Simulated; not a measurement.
Write a Python script for the program's Python interface that makes a geometry optimisation of CH5BrSiTe, SMILES [SiH3]C(Br)[TeH]. Use: r2SCAN, def2-SVP basis, multiplicity 1.

Contents of `ch5brsite.xyz`:
```text
9

Si   -0.04900    1.05470    0.24780
C     0.49840   -0.46670   -0.59090
Br    1.83540   -1.28730    0.48810
Te   -1.06330   -1.81130   -0.83870
H    -1.13420    1.71760   -0.61360
H    -0.65660    0.79090    1.55550
H     1.05530    2.03390    0.39930
H     0.96420   -0.19780   -1.59120
H    -1.36150   -1.88030    0.92660
```

`opt_ch5brsite.py`:
```python
import warnings

import dft
import numpy as np

BASIS = "def2-SVP"
FUNCTIONAL = "r2scan"


def main() -> None:
    warnings.simplefilter("ignore", dft.DeckWarning)

    mol = dft.Crystal.molecule_from_extxyz("ch5brsite.xyz")

    base = mol.calculation().basis(gaussian=BASIS).functional(FUNCTIONAL).scf(lower_state_search="standard")
    symbols = [site.symbol for site in mol.cartesian_sites]
    start = np.array([site.position_ang for site in mol.cartesian_sites], dtype=float)
    report = base.relax(force_tolerance=0.01, max_steps=100).run().report
    end = np.array(report["positions_ang"])

    print("reference energy %16.6f eV" % report["reference_energy_ev"])
    print("total energy     %16.6f eV" % report["free_energy_ev"])
    print("occupied (up, down):", report["n_occupied"], " virtual:", report["n_virtual"], " frozen:", report["n_frozen"])

    print("bond        before    after (A)")
    for i, j in [(0, 1), (0, 4), (0, 5), (0, 6), (1, 2), (1, 3), (1, 7), (3, 8)]:
        d0, d1 = (np.linalg.norm(xyz[i] - xyz[j]) for xyz in (start, end))
        print(f"{symbols[i]}{i}-{symbols[j]}{j}".ljust(10), f"{d0:8.4f} {d1:8.4f}")
    for i, j, k in [(1, 0, 4), (1, 0, 5), (1, 0, 6), (4, 0, 5), (4, 0, 6), (5, 0, 6), (0, 1, 2), (0, 1, 3)]:
        u, v = end[i] - end[j], end[k] - end[j]
        print(f"angle {symbols[i]}{i}-{symbols[j]}{j}-{symbols[k]}{k}: {np.degrees(np.arccos(np.clip(u @ v / np.linalg.norm(u) / np.linalg.norm(v), -1, 1))):.2f} deg")


if __name__ == "__main__":
    main()
```

Running `python opt_ch5brsite.py` prints:
```text
reference energy    -86324.471671 eV
total energy        -86324.471671 eV
occupied (up, down): [42, 42]  virtual: [73, 73]  frozen: 0
bond        before    after (A)
Si0-C1       1.8215   1.8963
Si0-H4       1.5359   1.4929
Si0-H5       1.4659   1.4904
Si0-H6       1.4837   1.4924
C1-Br2       1.9040   1.9738
C1-Te3       2.0756   2.1731
C1-H7        1.1357   1.1014
Te3-H8       1.7916   1.6676
angle C1-Si0-H4: 108.91 deg
angle C1-Si0-H5: 108.55 deg
angle C1-Si0-H6: 109.53 deg
angle H4-Si0-H5: 110.07 deg
angle H4-Si0-H6: 109.76 deg
angle H5-Si0-H6: 109.98 deg
angle Si0-C1-Br2: 108.76 deg
angle Si0-C1-Te3: 112.48 deg
```

Notes:
- These settings explore the input space; basis and method may be short of convergence.
- The end point is the stationary point reached from this start; no frequency run checks that it is a minimum, and the basis set is modest.
- def2 sets replace the cores of elements past krypton by effective core potentials.
- Run time: 86 s on 1 thread of AMD EPYC 7R43 64-Core Processor (Zen 3), with other jobs on the host, peak memory 0.27 GiB.

(Lines on the test bed's own set-up are left out of the output.)
